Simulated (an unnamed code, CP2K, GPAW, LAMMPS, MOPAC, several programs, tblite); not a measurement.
CsBr (h-MgO type) from semi-empirical methods to plane-wave DFT

CsBr built on the h-MgO prototype, relaxed with r2SCAN in the unnamed code, was computed with several methods. It is hexagonal, P6_3/mmc (No. 194); a = 6.215 Å, c = 7.262 Å in the conventional setting, 60.74 Å³ an atom. Cs is surrounded by 5 Br at 3.59–3.63 Å; Br is surrounded by 5 Cs at 3.59–3.63 Å. No spin polarisation. The prototype was imposed, so other structures may be more stable.

```yaml
crystal:
  lattice:
    - [6.21534, 0.00000, 0.00000]
    - [-3.10767, 5.38264, 0.00000]
    - [0.00000, 0.00000, 7.26175]
  atoms:
    - { symbol: Cs, position: [0.33333, 0.66667, 0.25000] }
    - { symbol: Cs, position: [0.66667, 0.33333, 0.75000] }
    - { symbol: Br, position: [0.66667, 0.33333, 0.25000] }
    - { symbol: Br, position: [0.33333, 0.66667, 0.75000] }
```

Gaps and times are for a single point on this cell; volume and bulk modulus come from each method's own relaxation or energy curve at fixed shape, which is too stiff where a cell has free coordinates or axes. Times are rough, from shared hosts (Arm Neoverse V2), and each method has its own mesh and cell size. A double dagger marks a value from a curve with shape and coordinates held. GFN1-xTB (tblite): levels, charges or heat of formation failed a check of plausibility, so no values are given. A star marks a curve whose lowest point is an end point. PM6 (MOPAC), PM7 (MOPAC), GFN1-xTB (tblite), GFN2-xTB (tblite) treat a cluster of cells at its zone centre, which samples few k points: where these miss a band edge, the gap comes out too large for that reason alone. Gaps from k meshes are read at a limited set of points (mesh, symmetry points, PBE's band edges), so each method's own least gap may be somewhat smaller. Force fields have no electrons; where one was fitted to this phase, its volume and modulus reflect the fit. xTB and the PM methods were fitted mostly to molecules, and can miss a solid's gap by electronvolts. Minimal bases can be far off for gaps. d marks a direct gap, i an indirect one (no mark: not told apart), a dash a value that wasn't computed or didn't pass its checks.

| method | kind | gap (eV) | own volume (Å³/atom) | bulk modulus (GPa) | atoms computed | processor time |
| --- | --- | --- | --- | --- | --- | --- |
| ffield.eim (LAMMPS) | force field | – | – | – | 4 | – |
| PM7 (MOPAC) | semi-empirical | 9.12 | – | – | 32 | – |
| PM6 (MOPAC) | semi-empirical | 10.16 | – | – | 32 | – |
| GFN1-xTB (tblite) | tight binding | – | – | – | 32 | – |
| GFN2-xTB (tblite) | tight binding | 6.20 | – | – | 32 | – |
| light PBE (260 eV and a coarse mesh) | light plane-wave | 4.08 d | – | – | 4 | 1.6 s |
| PBE | semilocal | 4.07 d | 61.89 | 8‡ | 4 | 7.8 s |
| PBE/SZV (CP2K) | small basis | 2.68 d | 66.16*‡ | 9*‡ | 4 | – |
| PBE/DZVP (CP2K) | small basis | 4.22 d | 62.23‡ | 9‡ | 4 | – |
| r2SCAN | semilocal | 4.66 d | 60.74 | 9‡ | 4 | 17 s |
| PBE/single zeta (GPAW) | small basis | 3.92 d | – | – | 4 | – |

Against r2SCAN (4.66 eV) and with closed or daggered gaps left aside, the nearest gap at the points sampled is that of PBE/DZVP (CP2K) (-0.44 eV) and the farthest that of PM6 (MOPAC) (+5.50 eV). r2SCAN is only a yardstick of convenience: semilocal gaps usually lie below measured ones, which GLLB-SC and hybrids aim to mend.

Volumes against r2SCAN's: PBE +1.9 %.

Runs without a result: GLLB-SC (GPAW) (single point), ffield.eim (LAMMPS) (relaxation).


The runs are scalar-relativistic, without spin-orbit coupling.
